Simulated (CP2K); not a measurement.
# Two attempts at AlNH4F2 (SMILES [NH3+][AlH-]([F])[F])

Wanted: energy and forces of AlNH4F2, GFN0-xTB.

Program for the calculation: CP2K 2026.2.

2 further runs of the same task are left out: 1 that didn't finish, 1 set aside as unsound or not needed.

## Step 1: The system as given

AlNH4F2 has 8 atoms, charge 0, and is taken as a singlet. SMILES: `[NH3+][AlH-]([F])[F]`. Geometry: a GFN2-xTB relaxation, a rough one for these elements and not checked as a minimum.

Bond lengths: N1–Al2 2.078 Å, Al2–F3 1.660 Å, Al2–F4 1.660 Å, N1–H5 1.020 Å, N1–H6 1.015 Å, N1–H7 1.016 Å, Al2–H8 1.505 Å. Some angles: N1–Al2–F3 95.2°, N1–Al2–F4 95.3°, F3–Al2–F4 119.0°, N1–Al2–H8 106.5°, F3–Al2–H8 116.8°, F4–Al2–H8 117.0°, Al2–N1–H5 104.7°, Al2–N1–H6 113.5°, Al2–N1–H7 113.2°, H5–N1–H6 108.1°.

## Step 2: The input as first written

molecule.xyz reads:

```xyz
8

N     -0.216650     0.966310    -0.126060
Al     0.177430    -1.047030     0.202660
F      1.803770    -0.840900     0.463250
F     -0.341180    -1.551530    -1.291400
H      0.370520     1.218270    -0.920770
H     -1.183060     1.154140    -0.374870
H      0.042030     1.557620     0.658000
H     -0.652850    -1.456880     1.389200
```

qs.inp reads:

```
&GLOBAL
  PROJECT qs
  RUN_TYPE ENERGY_FORCE
  PRINT_LEVEL MEDIUM
&END GLOBAL

&FORCE_EVAL
  METHOD QUICKSTEP
  &DFT
    &QS
      METHOD XTB
      EPS_DEFAULT 1.0E-10
      &XTB
        GFN_TYPE 0
        CHECK_ATOMIC_CHARGES F
      &END XTB
    &END QS
    &POISSON
      PERIODIC NONE
      POISSON_SOLVER ANALYTIC
    &END POISSON
    ! self-consistent field
    &SCF
      SCF_GUESS ATOMIC
      EPS_SCF 1.0E-07
      MAX_SCF 150
      ADDED_MOS 8
      &DIAGONALIZATION
        ALGORITHM STANDARD
      &END DIAGONALIZATION
      &MIXING
        METHOD DIRECT_P_MIXING
        ALPHA 0.4
      &END MIXING
      &SMEAR ON
        METHOD FERMI_DIRAC
        ELECTRONIC_TEMPERATURE [K] 300
      &END SMEAR
    &PRINT
      &MOMENTS
        PERIODIC F
        REFERENCE COM
        MAX_MOMENT 1
      &END MOMENTS
      &MO ON
        ENERGIES T
        OCCUPATION_NUMBERS T
        NDIGITS 6
        &EACH
          QS_SCF 0
        &END EACH
        ADD_LAST NUMERIC
      &END MO
      &HIRSHFELD OFF
      &END HIRSHFELD
    &END PRINT
  &END DFT
  ! structure
  &SUBSYS
    ! vacuum box
    &CELL
      ABC 19 19.1 18.7
      PERIODIC NONE
    &END CELL
    &TOPOLOGY
      COORD_FILE_NAME molecule.xyz
      COORD_FILE_FORMAT XYZ
      &CENTER_COORDINATES
      &END CENTER_COORDINATES
    &END TOPOLOGY
  &END SUBSYS
  &PRINT
    &FORCES ON
    &END FORCES
  &END PRINT
&END FORCE_EVAL
```

The run is started by

```console
$ OMP_NUM_THREADS=1 cp2k.psmp -i qs.inp -o qs.out
```

Output:

```text
Possible matches for unknown subsection

 MOMENTS

   subsection MOMENTS in section %__ROOT__%FORCE_EVAL%DFT%ENERGY_CORRECTION%PRINT score:  110
   subsection MOMENTS in section %__ROOT__%FORCE_EVAL%DFT%REAL_TIME_PROPAGATION%PRINT score:  110
   subsection MOMENTS in section %__ROOT__%FORCE_EVAL%DFT%PRINT score:  110
   subsection MOMENTS_FT in section %__ROOT__%FORCE_EVAL%DFT%REAL_TIME_PROPAGATION%PRINT score:  107
   enum SILENT in section %__ROOT__%GLOBAL%PRINT for keyword _SECTION_PARAMETERS_ score:  106

 *******************************************************************************
 *   ___                                                                       *
 *  /   \                                                                      *
 * [ABORT]                                                                     *
 *  \___/               unknown subsection MOMENTS of section PRINT            *
 *    |                                                                        *
 *  O/|                                                                        *
 * /| |                                                                        *
 * / \                                               input/input_parsing.F:192 *
 *******************************************************************************

 ===== Routine Calling Stack =====

            6 section_vals_parse
            5 section_vals_parse
            4 section_vals_parse
            3 section_vals_parse
            2 section_vals_parse
            1 read_input
```

Run time: 1.8 s. Hardware: 1 thread of AMD EPYC 7R43 (Zen 3), shared host; peak memory 0.16 GiB.

## Step 3: Reading the log

The input was rejected.

The telling line is `\___/               unknown subsection MOMENTS of section PRINT`. What is wrong: a section of the input isn't closed.

## Step 4: The mended input

molecule.xyz is that of step 2.

gas.inp reads:

```
&GLOBAL
  PROJECT gas
  RUN_TYPE ENERGY_FORCE
  PRINT_LEVEL MEDIUM
&END GLOBAL
&FORCE_EVAL
  METHOD Quickstep
  &DFT
    ! Quickstep
    &QS
      METHOD XTB
      EPS_DEFAULT 1.0E-10
      &XTB
        GFN_TYPE 0
        CHECK_ATOMIC_CHARGES F
      &END XTB
    &END QS
    ! cluster boundary conditions
    &POISSON
      PERIODIC NONE
      POISSON_SOLVER ANALYTIC
    &END POISSON
    ! SCF settings
    &SCF
      SCF_GUESS ATOMIC
      EPS_SCF 1.0E-07
      MAX_SCF 150
      ADDED_MOS 8
      &DIAGONALIZATION
        ALGORITHM STANDARD
      &END DIAGONALIZATION
      &MIXING
        METHOD DIRECT_P_MIXING
        ALPHA 0.4
      &END MIXING
      &SMEAR ON
        METHOD FERMI_DIRAC
        ELECTRONIC_TEMPERATURE [K] 300
      &END SMEAR
    &END SCF
    &PRINT
      &MOMENTS
        PERIODIC F
        REFERENCE COM
        MAX_MOMENT 1
      &END MOMENTS
      &MO ON
        ENERGIES T
        OCCUPATION_NUMBERS T
        NDIGITS 6
        &EACH
          QS_SCF 0
        &END EACH
        ADD_LAST NUMERIC
      &END MO
      &HIRSHFELD OFF
      &END HIRSHFELD
    &END PRINT
  &END DFT
  &SUBSYS
    &CELL
      ABC 19 19.1 18.7
      PERIODIC NONE
    &END CELL
    &TOPOLOGY
      COORD_FILE_NAME molecule.xyz
      COORD_FILE_FORMAT XYZ
      &CENTER_COORDINATES
      &END CENTER_COORDINATES
    &END TOPOLOGY
  &END SUBSYS
  ! extra output
  &PRINT
    &FORCES ON
    &END FORCES
  &END PRINT
&END FORCE_EVAL
```

The run is started by

```console
$ OMP_NUM_THREADS=1 cp2k.psmp -i gas.inp > gas.out 2>&1
```

Output:

```text
CP2K| version string:                                       CP2K version 2026.2
[...]
 GLOBAL| Method name                                                        CP2K
[...]
 GLOBAL| Run type                                                   ENERGY_FORCE
[...]
                             - Atoms:                                          8
[...]
                             - Spherical basis functions:                     29
[...]
 Number of electrons:                                                         26
[...]
  Fermi energy:                                                -0.23890130783898
[...]
 TB_DIPOLE| Moment [Debye]         -1.90779098       4.72288371       0.42308797
 TB_DIPOLE| Derivative [a.u.]       0.00000000       0.00000000       0.00000000
[...]
 ENERGY| Total FORCE_EVAL ( QS ) energy [hartree]            -14.354696861908206
 FORCES| Atomic forces [hartree/bohr]
 FORCES|   Atom     x               y               z               |f|
 FORCES|      1  3.79397414E-03 -1.57989759E-02  1.72460369E-03   1.63394044E-02
 FORCES|      2 -5.32283919E-03  1.56935409E-02  1.52178527E-04   1.65723565E-02
 FORCES|      3  7.00160117E-03 -2.37112409E-03  4.52827548E-04   7.40605841E-03
 FORCES|      4 -4.04832828E-04 -4.78059611E-03 -5.49527898E-03   7.29493522E-03
 FORCES|      5 -2.81062546E-03  3.43207820E-03  1.96211190E-03   4.85063495E-03
 FORCES|      6  1.11972793E-03  4.06228801E-03 -1.43523555E-04   4.21622740E-03
 FORCES|      7 -1.43859383E-03  3.23688088E-03 -2.33759804E-03   4.24397392E-03
 FORCES|      8 -1.93841193E-03 -3.47409185E-03  3.68467891E-03   5.42250991E-03
 FORCES| Sum     3.34801631E-16 -1.10154941E-16 -1.34441069E-17
 FORCES| Total atomic force                                       3.52713747E-16
[...]
```

Wall time 1.7 s (1 thread of AMD EPYC 7R43 (Zen 3), shared host); peak memory 0.18 GiB.

## Step 5: Results

Level: GFN0-xTB.

| quantity | value |
| --- | --- |
| total energy | -14.35470 Eh |
| dipole moment (from atomic charges alone) | 5.11 D |
| HOMO energy | -12.00 eV |
| LUMO energy | -5.60 eV |
| HOMO–LUMO gap | 6.40 eV |
| dispersion energy | -3.52 kJ/mol |
| largest force on an atom | 0.852 eV/Å |

In words: The dipole comes from point charges on the atoms alone, without atomic dipoles, so it is partial. The largest force is 0.85 eV/Å: the shape isn't a stationary point for this species at this level.
